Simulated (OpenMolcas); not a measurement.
**VN2H6Cl4 (trans-V(NH3)2Cl4), step by step**

We compute a series of 9 runs (ROHF/ANO-RCC-MB, CASSCF(1,5)/ANO-RCC-VDZ, CASPT2(1,5)/ANO-RCC-VDZ, PC-NEVPT2(1,5)/ANO-RCC-VDZ, MC-PDFT[tOreLYP](1,5)/ANO-RCC-VDZ, SC-NEVPT2(1,5)/ANO-RCC-VDZ, CASPT2[IPEA 0](1,5)/ANO-RCC-VDZ) of VN2H6Cl4 (trans-V(NH3)2Cl4). 

The calculation is run with OpenMolcas 26.06.

1 further run of the same task is left out (it didn't finish).

**1. The molecule**

VN2H6Cl4 has 13 atoms, charge 0, and is taken as a doublet. As SMILES, `[NH3]->[V](<-[NH3])([Cl])([Cl])([Cl])[Cl]`. Geometry: a GFN2-xTB relaxation, a rough one for these elements and not checked as a minimum.

Bond lengths: V1–N2 2.148 Å, V1–N6 2.256 Å, V1–Cl10 2.262 Å, V1–Cl11 2.269 Å, V1–Cl12 2.068 Å, V1–Cl13 2.070 Å, N2–H3 1.022 Å, N2–H4 1.023 Å, N2–H5 1.022 Å, N6–H7 1.020 Å, N6–H8 1.021 Å, N6–H9 1.020 Å. Some angles: N2–V1–N6 179.3°, N2–V1–Cl10 84.3°, N2–V1–Cl11 83.7°, N2–V1–Cl12 98.3°, N2–V1–Cl13 97.7°, N6–V1–Cl10 96.3°, N6–V1–Cl11 95.8°, N6–V1–Cl12 82.1°, N6–V1–Cl13 81.9°, Cl10–V1–Cl11 167.9°.

**2. A single-point energy at ROHF/ANO-RCC-MB (DKH2) (run 1)**

The input, step1.input:

```
&GATEWAY
  Coord
  13
  angstrom
  V        0.014830       0.004510       0.041100
  N       -0.003530      -0.021080       2.188510
  H       -0.422340       0.844490       2.533550
  H        0.951040      -0.107800       2.547290
  H       -0.570990      -0.805580       2.514960
  N        0.012000       0.015710      -2.214640
  H        0.470360       0.851360      -2.579250
  H       -0.964470       0.014490      -2.511800
  H        0.475000      -0.813930      -2.586900
  Cl       2.263730      -0.002640       0.286680
  Cl      -2.242810       0.008910       0.271970
  Cl       0.013730       2.054800      -0.232380
  Cl       0.003440      -2.043240      -0.259090
  Basis = ANO-RCC-MB
  Group = NoSym

&SEWARD

&SCF
  UHF
  Spin = 2
  PrOrbitals = 1 1

&RASSCF
  FileOrb = $Project.UnaOrb
  Spin = 2
  Nactel = 1 0 0
  Inactive = 55
  Ras2 = 1
  OutOrbitals = Canonical
  OrbListing = Few
```

The run is started by

```
$ export MOLCAS_MEM=1860
$ pymolcas step1.input > step1.log
```

The program printed:

```text
--- Start Module: gateway ---
[...]
--- Stop Module: gateway /rc=_RC_ALL_IS_WELL_ ---
[...]
      Basis functions           70
[...]
--- Start Module: scf ---
[...]
       Convergence after  24 Iterations
[...]
::    Total SCF energy                              -2904.1541319648
[...]
      Total spin, S                                     0.5233559392
[...]
--- Stop Module: scf /rc=_RC_ALL_IS_WELL_ ---
[...]
--- Start Module: rasscf ---
[...]
      Number of active orbitals                  1
[...]
      Spin quantum number                      0.5
[...]
      Active orbitals                            1
[...]
      Number of CSFs                             1
[...]
      Number of root(s) required                 1
[...]
      Convergence after 11 iterations
[...]
      printout of CI-coefficients larger than  0.05 for root  1
      energy=   -2904.151790
      conf/sym  1     Coeff  Weight
             1  u   1.00000 1.00000
      Natural orbitals and occupation numbers for root  1
      sym 1:   1.000000
      ************************************************************************************************************************
      *                                                    Final results                                                     *
[...]
::    RASSCF root number  1 Total energy:  -2904.15179034
[...]
      Total electronic charge=  111.000000
      Total            charge=   -0.000000
[...]
      Dipole Moment (debye):
      Origin of the operator (angstrom)=    0.0095    0.0034    0.0178
                   X= -7.9781E-02               Y= -2.5244E-02               Z=  1.7263E-01           Total=  1.9184E-01
      Quadrupole Moment (debye*angstrom):
[...]
--- Stop Module: rasscf /rc=_RC_ALL_IS_WELL_ ---
[...]
```

Wall time 21 s (1 thread of Arm Neoverse V2, shared host); peak memory 0.46 GiB.

**3. The excited states at CASSCF(1,5)/ANO-RCC-VDZ (DKH2, RICD fitting, 5 states averaged) (run 2)**

The input, step2.input:

```
* Cl4H6N2V CASSCF
>>> EXPORT MOLCAS_PRINT=2

&GATEWAY
 Coord
 13
 angstrom
 V        0.014830       0.004510       0.041100
 N       -0.003530      -0.021080       2.188510
 H       -0.422340       0.844490       2.533550
 H        0.951040      -0.107800       2.547290
 H       -0.570990      -0.805580       2.514960
 N        0.012000       0.015710      -2.214640
 H        0.470360       0.851360      -2.579250
 H       -0.964470       0.014490      -2.511800
 H        0.475000      -0.813930      -2.586900
 Cl       2.263730      -0.002640       0.286680
 Cl      -2.242810       0.008910       0.271970
 Cl       0.013730       2.054800      -0.232380
 Cl       0.003440      -2.043240      -0.259090
 Basis=ANO-RCC-MB
 Group=NoSym

&SEWARD

&RASSCF
 FileOrb=$CurrDir/step1.RasOrb
 Spin=2
 Nactel=1 0 0
 Inactive=55
 Ras2=5
 CIRoot=5 5 1
 OrbListing=Nothing
>>> COPY $Project.RunFile RUNFIL1
>>> COPY $Project.RasOrb INPORB

&GATEWAY
 Coord
 13
 angstrom
 V        0.014830       0.004510       0.041100
 N       -0.003530      -0.021080       2.188510
 H       -0.422340       0.844490       2.533550
 H        0.951040      -0.107800       2.547290
 H       -0.570990      -0.805580       2.514960
 N        0.012000       0.015710      -2.214640
 H        0.470360       0.851360      -2.579250
 H       -0.964470       0.014490      -2.511800
 H        0.475000      -0.813930      -2.586900
 Cl       2.263730      -0.002640       0.286680
 Cl      -2.242810       0.008910       0.271970
 Cl       0.013730       2.054800      -0.232380
 Cl       0.003440      -2.043240      -0.259090
 Basis=ANO-RCC-VDZ
 Group=NoSym
 RICD

&SEWARD
>>> COPY $Project.RunFile RUNFIL2

&EXPBAS

&RASSCF
 FileOrb=$Project.ExpOrb
 Spin=2
 Nactel=1 0 0
 Inactive=55
 Ras2=5
 CIRoot=5 5 1
 OrbListing=Few
 OrbAppear=Compact
```

The run is started by

```
$ export MOLCAS_MEM=1860
$ pymolcas step2.input > step2.log
```

The program printed:

```text
--- Start Module: gateway ---
[...]
      Basis functions           70
[...]
      Number of active orbitals                  5
[...]
      Spin quantum number                      0.5
[...]
      Active orbitals                            5
[...]
      Number of CSFs                             5
[...]
      Number of root(s) required                 5
[...]
      Convergence after 14 iterations
[...]
      Natural orbitals and occupation numbers for root  1
      sym 1:   1.000000   0.000000   0.000000  -0.000000  -0.000000
      Natural orbitals and occupation numbers for root  2
      sym 1:  -0.000000   1.000000   0.000000  -0.000000   0.000000
      Natural orbitals and occupation numbers for root  3
      sym 1:   0.000000   0.000000   1.000000  -0.000000   0.000000
[...]
::    RASSCF root number  1 Total energy:  -2904.14908950
::    RASSCF root number  2 Total energy:  -2904.13891408
[...]
      Basis functions          109
[...]
--- Start Module: expbas ---
[...]
      Convergence after 16 iterations
[...]
      Natural orbitals and occupation numbers for root  2
      sym 1:   0.000000   1.000000   0.000000  -0.000000   0.000000
      Natural orbitals and occupation numbers for root  3
      sym 1:  -0.000000   0.000000   1.000000  -0.000000  -0.000000
      Natural orbitals and occupation numbers for root  4
      sym 1:   0.000000   0.000000  -0.000000   0.000000   1.000000
      Natural orbitals and occupation numbers for root  5
      sym 1:   0.000000   0.000000  -0.000000   1.000000  -0.000000
[...]
::    RASSCF root number  2 Total energy:  -2904.35180900
::    RASSCF root number  3 Total energy:  -2904.35051622
::    RASSCF root number  4 Total energy:  -2904.29381844
::    RASSCF root number  5 Total energy:  -2904.24604265
[...]
      Total electronic charge=  111.000000
      Total            charge=   -0.000000
[...]
```

Run time: 33 s. Hardware: 1 thread of Arm Neoverse V2, shared host; peak memory 0.46 GiB.

The roots found:

| excited state | energy (eV) |
| --- | --- |
| 1 | 0.327 |
| 2 | 0.362 |
| 3 | 1.905 |
| 4 | 3.205 |

Runs 3 to 8 aren't shown in full; the table further down has their settings and results.

**4. The vertical excitations at CASPT2[IPEA 0](1,5)/ANO-RCC-VDZ (DKH2, RICD fitting, fock type G2, ipea shift 0 Eh, pt2 variant XMS, real shift 0.1 Eh) (run 9)**

The input, step9.input:

```
* Cl4H6N2V CASPT2

&GATEWAY
 Coord
 13
 angstrom
 V        0.014830       0.004510       0.041100
 N       -0.003530      -0.021080       2.188510
 H       -0.422340       0.844490       2.533550
 H        0.951040      -0.107800       2.547290
 H       -0.570990      -0.805580       2.514960
 N        0.012000       0.015710      -2.214640
 H        0.470360       0.851360      -2.579250
 H       -0.964470       0.014490      -2.511800
 H        0.475000      -0.813930      -2.586900
 Cl       2.263730      -0.002640       0.286680
 Cl      -2.242810       0.008910       0.271970
 Cl       0.013730       2.054800      -0.232380
 Cl       0.003440      -2.043240      -0.259090
 Basis
 ANO-RCC-VDZ
 Group
 NoSym
 RICD

&SEWARD

&RASSCF
 FileOrb
 $CurrDir/step2.RasOrb
 Spin
 2
 Nactel
 1 0 0
 Inactive
 55
 Ras2
 5
 CIRoot
 5 5 1
 OrbListing
 Few
 OrbAppear
 Compact

&CASPT2
 XMultistate
 all
 IPEA
 0
 Shift
 0.1
 FockType
 G2
```

The run is started by

```
$ export MOLCAS_MEM=1860
$ pymolcas step9.input > step9.log
```

The program printed:

```text
[...]
      Basis functions          109
[...]
      Number of active orbitals                  5
[...]
      Spin quantum number                      0.5
[...]
      Active orbitals                            5
[...]
      Number of CSFs                             5
[...]
      Number of root(s) required                 5
[...]
      Convergence after  4 iterations
[...]
      printout of CI-coefficients larger than  0.05 for root  1
      energy=   -2904.363834
      conf/sym  11111     Coeff  Weight
             1  u0000   0.98924 0.97859
             5  0000u   0.13989 0.01957
[...]
      Natural orbitals and occupation numbers for root  1
      sym 1:   1.000000   0.000000   0.000000   0.000000   0.000000
      Natural orbitals and occupation numbers for root  2
      sym 1:  -0.000000   0.000000   1.000000   0.000000  -0.000000
      Natural orbitals and occupation numbers for root  3
      sym 1:   0.000000   1.000000  -0.000000   0.000000   0.000000
      Natural orbitals and occupation numbers for root  4
      sym 1:   0.000000   0.000000   0.000000   0.000000   1.000000
      Natural orbitals and occupation numbers for root  5
      sym 1:   0.000000   0.000000  -0.000000   1.000000  -0.000000
      ************************************************************************************************************************
      *                                                    Final results                                                     *
[...]
::    RASSCF root number  1 Total energy:  -2904.36383358
::    RASSCF root number  2 Total energy:  -2904.35180945
[...]
::    XMS-CASPT2 Root  2     Total energy:  -2905.12517744
::    XMS-CASPT2 Root  3     Total energy:  -2905.12374595
::    XMS-CASPT2 Root  4     Total energy:  -2905.05454117
::    XMS-CASPT2 Root  5     Total energy:  -2904.99711642
[...]
```

Wall time 22 s (1 thread of Arm Neoverse V2, shared host); peak memory 0.16 GiB.

The roots found:

| excited state | energy (eV) |
| --- | --- |
| 1 | 0.580 |
| 2 | 0.619 |
| 3 | 2.502 |
| 4 | 4.065 |

**5. All runs side by side**

| run | level | integral approximation | task | energy (Eh) | dipole moment (D) of the reference | wall time |
| --- | --- | --- | --- | --- | --- | --- |
| 1 | ROHF/ANO-RCC-MB (DKH2) | none | energy | -2904.151790 | 0.19 | 21 s |
| 2 | CASSCF(1,5)/ANO-RCC-VDZ (DKH2, RICD fitting, 5 states averaged) | RICD | excited | -2904.363834 | 0.08 | 33 s |
| 3 | CASSCF(1,5)/ANO-RCC-VDZ (DKH2, RICD fitting, multiplet size 2, 5 states averaged) | RICD | magnetism | -2904.363834 | – | 11 s |
| 4 | CASPT2(1,5)/ANO-RCC-VDZ (DKH2, RICD fitting, ipea shift 0.25 Eh, multiplet size 2, pt2 variant SS, 5 states averaged) | RICD | magnetism | -2905.112203 | – | 22 s |
| 5 | PC-NEVPT2(1,5)/ANO-RCC-VDZ (DKH2, RICD fitting, pt2 variant QD-PC-NEVPT2, 5 states averaged) | RICD | excited | -2905.073517 | 0.08 | 17 s |
| 6 | MC-PDFT[tOreLYP](1,5)/ANO-RCC-VDZ (DKH2, RICD fitting, 5 states averaged) | RICD | excited | -2909.142330 | 0.08 | 21 s |
| 7 | CASPT2(1,5)/ANO-RCC-VDZ (DKH2, RICD fitting, ipea shift 0.25 Eh, pt2 variant SS) | RICD | energy | -2905.102325 | 0.08 | 14 s |
| 8 | SC-NEVPT2(1,5)/ANO-RCC-VDZ (DKH2, RICD fitting, pt2 variant SC-NEVPT2) | RICD | energy | -2905.064709 | 0.08 | 13 s |
| 9 | CASPT2[IPEA 0](1,5)/ANO-RCC-VDZ (DKH2, RICD fitting, fock type G2, ipea shift 0 Eh, pt2 variant XMS, real shift 0.1 Eh) | RICD | excited | -2905.146487 | 0.08 | 22 s |

**6. Outcome**

| quantity | value |
| --- | --- |
| run 9, CASPT2[IPEA 0](1,5)/ANO-RCC-VDZ: energy of the lowest of 5 roots | -2905.14649 Eh |
| run 9, CASPT2[IPEA 0](1,5)/ANO-RCC-VDZ: dipole moment (CASSCF density) | 0.08 D |
| run 9, CASPT2[IPEA 0](1,5)/ANO-RCC-VDZ: lowest excitation energy within this active space | 0.58 eV |

In words: In run 1 the basis is minimal, so the values are rough. All runs together took 2.9 min, the longest 33 s.
